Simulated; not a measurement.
# CrBr2: one candidate structure, part 2 of 2

Where does CrBr2 go from the start given, Hg2Rh type (P4/mmm, No. 123)?

DFT PBE, scalar-relativistic, plane waves, PAW. The steps go on from the part before.

## (4) Full relaxation

File input.yaml:

```yaml
crystal:
  lattice:
    - [4.7065641671, 0.0, 0.0]
    - [0.0, 4.7065641671, 0.0]
    - [0.0, 0.0, 3.3870353562]
  atoms:
    - { symbol: Cr, position: [0.0, 0.0, 0.0], spin: 4.24 }
    - { symbol: Br, position: [0.0, 0.5, 0.5] }
    - { symbol: Br, position: [0.5, 0.0, 0.5] }
basis:
  ecutwfc: 420
kpoints:
  mp_grid: { grid: [10, 10, 14] }
hamiltonian:
  xc: pbe
scf:
  occupations: { method: gaussian, width: 0.1 }
output:
  forces: true
  stress: true
  eigenvalues: true
  populations: true
magnetization:
  spin_polarized: true
relax:
  adjacent_minimum: "off"
  f_tol: 0.01
  max_steps: 80
  cell: { stress_tol: 0.05 }
```

Run with:

```bash
> dft run input.yaml --threads 1 --pin off --max-ram 2560MiB --backend cpu --events-out ev --progress --plain --runs-dir out
```

Log:

```text
Warning: RAYON_NUM_THREADS=1 ignored (pool sized by the plan → 1); use --threads N
Engine: dft, x86_64-unknown-linux-gnu
Pseudopotentials: kind: paw
Pseudopotential: Cr, paw, valence charge 14, recommended cutoff 420 eV (normal), Cr.paw
Pseudopotential: Br, paw, valence charge 7, recommended cutoff 420 eV (normal), Br.paw
Functional definition: PBE
  parameter kappa = 0.804
  parameter beta = 0.06672455060314922
  exchange = pbe_x(kappa = kappa, mu = beta*pi^2/3)
  correlation = pbe_c(beta = beta)
Crystal: 3 atoms, lattice volume = 75.029 Å³
Basis set: ecut = 420 eV, 1475 PW (Γ), exchange–correlation on 64×64×48 points (8 copies of the dense FFT grid, shifted against one another)
Bands: 21, of which v1, the nominal top of the filled ones, is band 14 counted from 1 (13 counted from 0)
Symmetry: 16 space group operations
Space group: P4/mmm (ITA 123), of the structure as read, at distance tolerance 4.2e-5 Å
Magnetic group: BNS 123.339 (UNI 999), of the structure as read, at distance tolerance 4.2e-5 Å
k-points: 168 of 1400
Non-local potential: Cr, projectors of the file, l = 0: 3, l = 1: 2, l = 2: 3, l = 3: 1
Non-local potential: Br, projectors of the file, l = 0: 2, l = 1: 2, l = 2: 2
PAW form: soft (Blöchl's): semilocal exchange-correlation on the pseudo side does not see the compensation charge
PAW one-centre angular grid: Cr, 590 points (default); XC on 64 Gauss nodes
PAW one-centre angular grid: Br, 110 points (default); XC on 64 Gauss nodes
Initial density: superposition of atomic densities (chi_scale 0.1, normalization cell, long waves kept (reshape's long-wave potential 0.02 eV rms))
Starting moments: Σ|m| = 4.24 μB on 1 of 3 sites
Initial wavefunctions: pseudopotential atomic-orbital guess
Functional: x = pbe(κ = 0.804, μ = 0.2195149727645171), c = pbe(β = 0.06672455060314922)
SCF iter   1: F=—  HF=-8945.397430 eV  |F-HF|=—  |Δ(HF+E_count)|=         —  Δρ=6.71e-2 (↑6.71e-2 ↓1.25e-2)  dr2=5.68e0  dr2_m=5.96e-1  M=4.272 μB ∫|m|=4.592 μB  β_m=0.30  ethr=3.10e-3  ⟨swp⟩=5.6  Hψ=31205  notcnv=0
Mixer restart at iter 1: flushing history
preconditioner: auto → Kerker (q_TF=auto, 2.315 Å⁻¹)  [metal: Δε(μ)=0.003 eV  Ē_g=8.977 eV  σ=0.100 eV  W_gap=0.02  n_scr=18 (ndim 8)  ℏωp=19.2 eV  f_vac=0.044  D(μ)=2.27/eV (n_scr^D=18)]
spin=Collinear: Kerker preconditioning applied to the charge; magnetization (m = ρ↑ − ρ↓) channel mixes plain (no charge-response kernel on spin).
SCF iter   2: F=—  HF=-8944.503177 eV  |F-HF|=—  |Δ(HF+E_count)|=   8.94e-1  Δρ=2.04e-2 (↑2.04e-2 ↓6.28e-3)  dr2=6.49e-1  dr2_m=7.10e-2  M=4.091 μB ∫|m|=4.513 μB  β_m=0.35  ethr=3.10e-3  ⟨swp⟩=2.4  Hψ=16156  notcnv=0  defer=561
SCF iter   3: F=—  HF=-8944.397876 eV  |F-HF|=—  |Δ(HF+E_count)|=   1.05e-1  Δρ=6.78e-3 (↑6.78e-3 ↓4.93e-3)  dr2=6.15e-2  dr2_m=6.88e-3  M=4.025 μB ∫|m|=4.461 μB  β_m=0.60  ethr=2.32e-3  ⟨swp⟩=2.0  Hψ=9978  notcnv=0  defer=562
SCF iter   4: F=—  HF=-8944.506565 eV  |F-HF|=—  |Δ(HF+E_count)|=         —  Δρ=5.28e-3 (↑5.28e-3 ↓1.81e-3)  dr2=3.43e-2  dr2_m=2.81e-3  M=4.002 μB ∫|m|=4.414 μB  β_m=0.60  ethr=2.19e-4  ⟨swp⟩=2.4  Hψ=13172  notcnv=0  defer=573
Mixer restart at iter 4: flushing history
SCF iter   5: F=—  HF=-8944.530926 eV  |F-HF|=—  |Δ(HF+E_count)|=   2.44e-2  Δρ=1.37e-3 (↑1.37e-3 ↓1.20e-3)  dr2=7.66e-3  dr2_m=1.88e-4  M=4.002 μB ∫|m|=4.424 μB  β_m=0.71  ethr=1.23e-4  ⟨swp⟩=2.4  Hψ=11306  notcnv=0  defer=573
SCF iter   6: F=—  HF=-8944.534221 eV  |F-HF|=—  |Δ(HF+E_count)|=   3.30e-3  Δρ=1.11e-3 (↑1.11e-3 ↓7.27e-4)  dr2=4.51e-3  dr2_m=4.04e-5  M=4.001 μB ∫|m|=4.417 μB  β_m=0.79  ethr=2.74e-5  ⟨swp⟩=1.5  Hψ=10187  notcnv=0  defer=573
SCF iter   7: F=—  HF=-8944.533916 eV  |F-HF|=—  |Δ(HF+E_count)|=   3.05e-4  Δρ=1.32e-3 (↑1.32e-3 ↓3.09e-4)  dr2=1.57e-3  dr2_m=2.42e-4  M=4.002 μB ∫|m|=4.428 μB  β_m=0.90  ethr=1.61e-5  ⟨swp⟩=2.5  Hψ=11412  notcnv=0  defer=576
SCF iter   8: F=—  HF=-8944.534968 eV  |F-HF|=—  |Δ(HF+E_count)|=   1.05e-3  Δρ=5.08e-4 (↑5.08e-4 ↓1.63e-4)  dr2=4.47e-4  dr2_m=2.97e-5  M=4.002 μB ∫|m|=4.428 μB  β_m=0.95  ethr=5.60e-6  ⟨swp⟩=1.6  Hψ=8369  notcnv=0  defer=584
SCF iter   9: F=—  HF=-8944.535207 eV  |F-HF|=—  |Δ(HF+E_count)|=   2.38e-4  Δρ=7.92e-5 (↑7.92e-5 ↓5.03e-5)  dr2=3.70e-5  dr2_m=5.10e-7  M=4.002 μB ∫|m|=4.426 μB  β_m=0.97  ethr=1.60e-6  ⟨swp⟩=2.3  Hψ=9981  notcnv=0  defer=587
SCF iter  10: F=—  HF=-8944.535234 eV  |F-HF|=—  |Δ(HF+E_count)|=   2.73e-5  Δρ=3.15e-5 (↑3.15e-5 ↓1.22e-5)  dr2=2.34e-6  dr2_m=1.17e-7  M=4.002 μB ∫|m|=4.426 μB  β_m=0.99  ethr=1.32e-7  ⟨swp⟩=2.1  Hψ=9688  notcnv=0  defer=587
SCF iter  11: F=—  HF=-8944.535235 eV  |F-HF|=—  |Δ(HF+E_count)|=   6.74e-7  Δρ=3.96e-6 (↑3.96e-6 ↓3.37e-6)  dr2=5.56e-8  dr2_m=1.44e-9  M=4.002 μB ∫|m|=4.426 μB  β_m=0.99  ethr=8.34e-9  ⟨swp⟩=2.3  Hψ=10246  notcnv=0  defer=587
iter 12 did not close the SCF: its close was put off until two iterations running show no level that it waits for move by more than its bar (scf_convergence_deferred on its scf_iter line)
SCF iter  12: F=-8944.535235 eV  HF=-8944.535235 eV  |F-HF|=4.20e-9  |Δ(HF+E_count)|=   3.96e-8  Δρ=9.81e-7 (↑9.81e-7 ↓8.63e-7)  dr2=3.11e-9  dr2_m=9.21e-11  M=4.002 μB ∫|m|=4.426 μB  β_m=1.00  ethr=1.99e-10  ⟨swp⟩=7.0  Hψ=33007  notcnv=0
iter 13 did not close the SCF: its close was put off until two iterations running show no level that it waits for move by more than its bar (scf_convergence_deferred on its scf_iter line)
SCF iter  13: F=-8944.535235 eV  HF=-8944.535235 eV  |F-HF|=8.97e-10  |Δ(HF+E_count)|=   4.12e-9  Δρ=3.93e-7 (↑3.93e-7 ↓2.83e-7)  dr2=3.80e-10  dr2_m=1.60e-11  M=4.002 μB ∫|m|=4.426 μB  β_m=1.00  ethr=1.11e-11  ⟨swp⟩=1.1  Hψ=18778  notcnv=0
SCF iter  14: F=-8944.535235 eV  HF=-8944.535235 eV  |F-HF|=6.55e-11  |Δ(HF+E_count)|=   1.02e-9  Δρ=1.07e-7 (↑1.07e-7 ↓8.04e-8)  dr2=3.04e-11  dr2_m=7.37e-13  M=4.002 μB ∫|m|=4.426 μB  ethr=1.36e-12  ⟨swp⟩=1.0  Hψ=18516  notcnv=0
SCF 1 converged in 14 iterations: F = -8944.535235 eV  dr2 = 3.04e-11
relax step   1: F+E_penalty+E_count = -8944.53523458 eV  Δ(F+E_penalty+E_count) = +0.000e0 eV  max|allowed force component| = 5.259e-30 eV/Å  Δτ_max = 0.0000 Å  P = -0.036 GPa  Ω = 75.029 Å³  (14 SCF iters, dr2 threshold 1.00e-7 eV, accepted)
Crystal: 3 atoms, lattice volume = 74.964 Å³
Initial density: handed on by an earlier stage of this run
Starting moments: Σ|m| = 4.24 μB on 1 of 3 sites; this step starts from the density that it was given
Initial wavefunctions: those handed on with the density
iter 1 solved again at ethr=1.32e-7 eV; its pass at ethr=3.10e-3 eV (dr2=3.71e-5 eV) is discarded
SCF iter   1: F=—  HF=-8944.535305 eV  |F-HF|=—  |Δ(HF+E_count)|=         —  Δρ=1.54e-4 (↑1.54e-4 ↓1.41e-4)  dr2=9.53e-6  dr2_m=1.21e-5  M=4.001 μB ∫|m|=4.425 μB  β_m=0.65  ethr=1.32e-7  ⟨swp⟩=3.0  Hψ=41849  notcnv=0
preconditioner: auto → none  [metal: Δε(μ)=0.012 eV  Ē_g=9.564 eV  σ=0.100 eV  W_gap=0.07  n_scr=4 (ndim 8)  ℏωp=19.2 eV  f_vac=0.065  D(μ)=1.29/eV (n_scr^D=4)]
SCF iter   2: F=—  HF=-8944.535315 eV  |F-HF|=—  |Δ(HF+E_count)|=   1.07e-5  Δρ=5.47e-5 (↑5.47e-5 ↓5.29e-5)  dr2=3.12e-7  dr2_m=1.74e-6  M=4.001 μB ∫|m|=4.426 μB  β_m=0.58  ethr=3.40e-8  ⟨swp⟩=2.3  Hψ=11135  notcnv=0
SCF iter   3: F=—  HF=-8944.535319 eV  |F-HF|=—  |Δ(HF+E_count)|=   3.04e-6  Δρ=1.54e-5 (↑1.54e-5 ↓1.35e-5)  dr2=3.85e-8  dr2_m=1.28e-7  M=4.001 μB ∫|m|=4.426 μB  β_m=0.66  ethr=1.11e-9  ⟨swp⟩=2.3  Hψ=11897  notcnv=0
SCF iter   4: F=—  HF=-8944.535319 eV  |F-HF|=—  |Δ(HF+E_count)|=   3.73e-7  Δρ=4.71e-6 (↑4.71e-6 ↓2.68e-6)  dr2=1.60e-8  dr2_m=5.67e-9  M=4.001 μB ∫|m|=4.426 μB  β_m=0.61  ethr=1.37e-10  ⟨swp⟩=2.5  Hψ=12028  notcnv=0
SCF iter   5: F=-8944.535319 eV  HF=-8944.535319 eV  |F-HF|=1.82e-8  |Δ(HF+E_count)|=   1.45e-8  Δρ=4.60e-6 (↑4.60e-6 ↓1.35e-6)  dr2=2.36e-8  dr2_m=3.61e-9  M=4.001 μB ∫|m|=4.426 μB  ethr=5.70e-11  ⟨swp⟩=2.3  Hψ=22657  notcnv=0
SCF 2 converged in 5 iterations: F = -8944.535319 eV  dr2 = 2.36e-8
relax step   2: F+E_penalty+E_count = -8944.53531888 eV  Δ(F+E_penalty+E_count) = -8.430e-5 eV  max|allowed force component| = 9.532e-31 eV/Å  Δτ_max = 0.0000 Å  P = -0.007 GPa  Ω = 74.964 Å³  energy of the carried Pulay correction = +7.910e-6 eV  (5 SCF iters, dr2 threshold 1.07e-7 eV, accepted)
Crystal: 3 atoms, lattice volume = 74.962 Å³
iter 1 solved again at ethr=1.71e-8 eV; its pass at ethr=3.10e-3 eV (dr2=4.78e-6 eV) is discarded
SCF iter   1: F=—  HF=-8944.535354 eV  |F-HF|=—  |Δ(HF+E_count)|=         —  Δρ=5.20e-5 (↑5.20e-5 ↓4.90e-5)  dr2=1.06e-6  dr2_m=1.36e-6  M=4.001 μB ∫|m|=4.426 μB  β_m=0.65  ethr=1.71e-8  ⟨swp⟩=3.0  Hψ=41491  notcnv=0
preconditioner: auto → none  [metal: Δε(μ)=0.011 eV  Ē_g=9.565 eV  σ=0.100 eV  W_gap=0.06  n_scr=6 (ndim 8)  ℏωp=19.2 eV  f_vac=0.065  D(μ)=1.30/eV (n_scr^D=4)]
SCF iter   2: F=—  HF=-8944.535356 eV  |F-HF|=—  |Δ(HF+E_count)|=   1.61e-6  Δρ=2.00e-5 (↑2.00e-5 ↓1.87e-5)  dr2=9.11e-8  dr2_m=2.06e-7  M=4.001 μB ∫|m|=4.425 μB  β_m=0.56  ethr=3.77e-9  ⟨swp⟩=2.0  Hψ=11320  notcnv=0
SCF iter   3: F=—  HF=-8944.535356 eV  |F-HF|=—  |Δ(HF+E_count)|=   3.69e-7  Δρ=1.04e-5 (↑1.04e-5 ↓6.04e-6)  dr2=5.29e-8  dr2_m=3.35e-8  M=4.001 μB ∫|m|=4.426 μB  β_m=0.53  ethr=3.25e-10  ⟨swp⟩=2.0  Hψ=11813  notcnv=0
SCF iter   4: F=—  HF=-8944.535356 eV  |F-HF|=—  |Δ(HF+E_count)|=   4.22e-8  Δρ=2.49e-6 (↑2.49e-6 ↓1.83e-6)  dr2=2.27e-9  dr2_m=2.57e-9  M=4.001 μB ∫|m|=4.425 μB  β_m=0.58  ethr=1.89e-10  ⟨swp⟩=2.0  Hψ=11432  notcnv=0
SCF iter   5: F=-8944.535356 eV  HF=-8944.535356 eV  |F-HF|=3.75e-10  |Δ(HF+E_count)|=   8.79e-9  Δρ=6.41e-7 (↑6.41e-7 ↓5.18e-7)  dr2=3.90e-10  dr2_m=1.54e-10  M=4.001 μB ∫|m|=4.425 μB  ethr=8.11e-12  ⟨swp⟩=2.2  Hψ=22861  notcnv=0
SCF 3 converged in 5 iterations: F = -8944.535356 eV  dr2 = 3.90e-10
relax step   3: F+E_penalty+E_count = -8944.53535623 eV  Δ(F+E_penalty+E_count) = -3.735e-5 eV  max|allowed force component| = 3.221e-30 eV/Å  Δτ_max = 0.0000 Å  P = -0.003 GPa  Ω = 74.962 Å³  energy of the carried Pulay correction = +8.179e-6 eV  (5 SCF iters, dr2 threshold 2.29e-8 eV, accepted)
Initial wavefunctions: pseudopotential atomic-orbital guess (no wavefunctions were taken with the density)
iter 1 solved again at ethr=2.94e-7 eV; its pass at ethr=3.10e-3 eV (dr2=8.23e-5 eV) is discarded
SCF iter   1: F=—  HF=-8944.535349 eV  |F-HF|=—  |Δ(HF+E_count)|=         —  Δρ=1.55e-6 (↑1.55e-6 ↓1.05e-6)  dr2=1.18e-9  dr2_m=4.08e-10  M=4.001 μB ∫|m|=4.425 μB  β_m=0.65  ethr=2.94e-7  ⟨swp⟩=4.0  Hψ=55230  notcnv=0
eigensolver tolerance schedule: the retry pair's looser diagonalisation over-reported the residual by 69493.33 of it (diagonalisation noise at an unbounded share of the residual, at the tolerance the schedule requests for it); recorded, not acted on — ethr = c·dr2/N_el stays at c = 1.0e-1
preconditioner: auto → none  [metal: Δε(μ)=0.012 eV  Ē_g=9.565 eV  σ=0.100 eV  W_gap=0.07  n_scr=6 (ndim 8)  ℏωp=19.2 eV  f_vac=0.065  D(μ)=1.30/eV (n_scr^D=4)]
SCF iter   2: F=—  HF=-8944.535348 eV  |F-HF|=—  |Δ(HF+E_count)|=   5.59e-7  Δρ=1.13e-6 (↑1.13e-6 ↓4.75e-7)  dr2=1.04e-9  dr2_m=2.23e-10  M=4.001 μB ∫|m|=4.425 μB  β_m=0.37  ethr=4.23e-12  ⟨swp⟩=4.2  Hψ=19371  notcnv=0
SCF iter   3: F=—  HF=-8944.535348 eV  |F-HF|=—  |Δ(HF+E_count)|=  4.06e-10  Δρ=5.06e-7 (↑5.06e-7 ↓4.40e-7)  dr2=1.25e-10  dr2_m=7.51e-11  M=4.001 μB ∫|m|=4.425 μB  β_m=0.69  ethr=3.72e-12  ⟨swp⟩=2.4  Hψ=11716  notcnv=0
SCF iter   4: F=—  HF=-8944.535348 eV  |F-HF|=—  |Δ(HF+E_count)|=  4.91e-10  Δρ=1.80e-7 (↑1.80e-7 ↓1.42e-7)  dr2=4.07e-11  dr2_m=8.38e-12  M=4.001 μB ∫|m|=4.425 μB  β_m=0.64  ethr=1.00e-12  ⟨swp⟩=2.0  Hψ=10404  notcnv=0
SCF iter   5: F=-8944.535348 eV  HF=-8944.535348 eV  |F-HF|=7.28e-12  |Δ(HF+E_count)|=  2.91e-11  Δρ=8.39e-8 (↑8.39e-8 ↓6.00e-8)  dr2=1.47e-11  dr2_m=1.11e-12  M=4.001 μB ∫|m|=4.425 μB  ethr=1.00e-12  ⟨swp⟩=5.7  Hψ=33277  notcnv=0
SCF 4 converged in 5 iterations: F = -8944.535348 eV  dr2 = 1.47e-11
relax step   4: F+E_penalty+E_count = -8944.53534844 eV  Δ(F+E_penalty+E_count) = +7.796e-6 eV  max|allowed force component| = 2.745e-30 eV/Å  Δτ_max = 0.0000 Å  P = -0.003 GPa  Ω = 74.962 Å³  stress off target by 3.18e-3 GPa  SCF on the basis re-selected at this cell (its energy is not comparable with the rows above)  (5 SCF iters)
basis re-selected at this cell: Δ(F+E_penalty+E_count) = +7.796e-6 eV, ΔP = -0.000 GPa vs the last step (what re-selecting the basis moved, of the pressure what is left beyond the Pulay correction that the steps carried, after the strain that the cell walked since its last selection, with what the two solves' SCF thresholds leave and, on support functions, any second-order correction that the steps lacked; it is no measure of the basis error at this ecutwfc). This SCF's stress stands 3.18e-3 GPa from its target on what of the cell is left free (relax.cell.stress_tol is 5.00e-2 GPa) and its largest allowed force component is 2.74e-30 eV/Å (relax.f_tol is 1.00e-2 eV/Å): within both
SCF converged after 5 iterations
Magnetization: 4.0013 μB (16.0007 up, 11.9993 down)
Absolute magnetization: 4.4221 μB (∫|ρ↑−ρ↓|, with the PAW one-centre terms)
Spin contamination: 0.1298 ħ² per cell (⟨S²⟩ above its minimum at these occupations)
Per-site moments (μB) at R_I (Å): [(3.8538817539971926, 1.195585910736552), (-0.09309526625809823, 1.195585910736552), (-0.09309526625809894, 1.195585910736552)]
Free energy (F): -8944.535348 eV
Harris-Foulkes:  -8944.535348 eV  (|F-HF|=7.28e-12)
Internal energy: -8944.528863 eV  (E = F + TS)
E sigma→0 (E₀):  -8944.532106 eV
Entropy (-TS):   -0.006485 eV (-2.162 meV/atom)
Fermi energy:    6.102020 eV
--- Per-component energies (eV) ---
  E_band       = -325.415570
  E_kinetic    = 606.952167
  E_local      = -2630.545923  (includes V_loc(G=0)·N_el)
  E_nonlocal   = 227.383221
  E_hartree    = 1060.998381
  E_xc         = -664.803421
  E_vxc        = -380.145946  (∫ρ·V_xc dr)
  E_paw        = -5694.404817  (= ΣΔE_a)
  E_vpaw       = -271.056239  (= ΣTr[D̂ρ^β])
  E_aug_tail   = 0.000333  (compensation charges beyond the density's cutoff)
  E_ewald      = -1850.108805
  E_smearing   = -0.006485  (= −TS)
  E_closure    = -0.000000  (closes the sum)
  Σ components = -8944.535348   (vs F -8944.535348, Δ=0.00e0)
--- Forces (eV/Å), atoms counted from 1 ---
  atom   1  Cr    -0.00000000    -0.00000000     0.00000000
  atom   2  Br     0.00000000     0.00000000     0.00000000
  atom   3  Br     0.00000000     0.00000000     0.00000000
  max |Σ_I F_I| component: 5.52e-30 eV/Å
--- Stress (GPa, compression-positive) ---
       -0.002732       0.000000       0.000000
        0.000000      -0.002732       0.000000
        0.000000       0.000000      -0.003180
  P = ⅓ Tr σ = -0.0029 GPa (-0.029 kbar)
--- Band table (eV; the first three rows and the last of 336) ---
  k-point 0 ↑: bands = ["-66.7062", "-38.0995", "-38.0762", "-38.0762", "-9.5346", "-8.3095", "1.5285", "1.5285", "3.8044", "4.4375", "4.7245", "4.8149", "4.8149", "5.0204", "5.0204", "5.1665", "5.4842", "6.8693", "11.2794", "13.9315", "13.9869"]
  k-point 1 ↑: bands = ["-66.7061", "-38.1007", "-38.0761", "-38.0761", "-9.5072", "-8.2864", "1.5272", "1.5272", "3.7734", "4.1459", "4.7323", "4.7431", "4.7431", "4.7531", "5.1603", "5.1603", "5.7421", "7.1385", "11.3876", "14.0105", "14.0867"]
  k-point 2 ↑: bands = ["-66.7059", "-38.1040", "-38.0758", "-38.0758", "-9.4287", "-8.2203", "1.5227", "1.5227", "3.1483", "4.1037", "4.1471", "4.6811", "4.6811", "4.7542", "5.4229", "5.4229", "5.9807", "7.6181", "11.6826", "14.0796", "14.3492"]
  k-point 167 ↓: bands = ["-62.7833", "-34.2595", "-34.1981", "-34.1981", "-8.4626", "-8.4626", "0.8584", "1.6789", "1.6789", "2.4146", "5.0238", "6.0643", "7.8033", "7.9811", "8.0230", "8.0230", "8.0623", "9.7654", "12.0339", "15.8741", "16.1836"]
--- Relaxed structure (3 steps of the walk, 3 accepted, 1 SCFs on fresh bases) ---
  F+E_penalty+E_count = -8944.53534844 eV   max|allowed force component| = 2.745e-30 eV/Å   (the final SCF, on the basis selected at the relaxed cell)
  cell:  # Å, volume = 74.9625 Å³
    - [4.709308746482348, 8.05934668475273e-35, 0.0]
    - [8.05934668475273e-35, 4.709308746482348, 0.0]
    - [0.0, 0.0, 3.380099333969249]
  atoms:
    - { symbol: Cr, position: [4.995127269439018e-38, -1.9980509077756073e-38, 0.0] }
    - { symbol: Br, position: [-6.993178177214615e-38, 0.5, 0.5] }
    - { symbol: Br, position: [0.5, 9.990254538878785e-39, 0.5] }
--- Löwdin populations: 3 sites ---
  site symbol       q [e]    m [muB]
     0     Cr     13.2399     4.1268
     1     Br      7.3059    -0.0929
     2     Br      7.3059    -0.0929
  spilling = 0.005298 (of n_electrons = 28.000000)
```

It took 62 s on 1 thread of Intel Xeon 6975P-C (Granite Rapids), shared host; peak memory 0.7 GiB.

Step by step:

| step | E - E(step 1) (eV/cell) | largest force component (eV/Å) | pressure (GPa) | volume (Å³) |
| --- | --- | --- | --- | --- |
| 1 | 0.0000 | 0.0000 | -0.04 | 75.03 |
| 2 | -0.0001 | 0.0000 | -0.01 | 74.96 |
| 3 | -0.0001 | 0.0000 | 0.00 | 74.96 |
| 4 | -0.0001 | 0.0000 | 0.00 | 74.96 |

Step 1 is the start. Step 4 repeats the geometry before it on a plane-wave basis chosen anew for that cell, so its energy need not be comparable with the rows above.

|  | before | after | change |
| --- | --- | --- | --- |
| a (Å) | 4.707 | 4.709 | +0.1 % |
| b (Å) | 4.707 | 4.709 | +0.1 % |
| c (Å) | 3.387 | 3.380 | -0.2 % |
| volume (Å³/atom) | 25.01 | 24.99 | -0.1 % |
| shortest distance (Å) | 2.899 | 2.898 | 0.0 % |
| space group (0.01 Å) | P4/mmm | P4/mmm | same |

Forces and stress were held to the start's 16 operations: a distortion of lower symmetry was not tested.

Site by site:

```csv
atom,moment in the atom's sphere (μB),Löwdin electrons
Cr1,3.85,13.24
Br2,-0.09,7.31
Br3,-0.09,7.31
```

## (5) Results

This closing draws on all 2 parts. Changes of volume or cell count from the first structure of part 1.

Formation energies count from the elements, computed with the same settings in runs not shown here.

| quantity | value |
| --- | --- |
| cell | a = 4.709 Å, b = 4.709 Å, c = 3.380 Å, α = 90.00°, β = 90.00°, γ = 90.00° |
| space group | P4/mmm (No. 123) |
| volume | 24.99 Å³/atom |
| gap on the mesh | none (metal) |
| formation energy from the elements | -0.140 eV/atom |
| largest moment | 3.85 μB |

**Reading.** The space group stayed P4/mmm, and from the first guess the volume went from 29.33 to 24.99 Å³/atom. With -0.14 eV/atom it lies under the elements, which doesn't yet make it stable against other compounds of them.
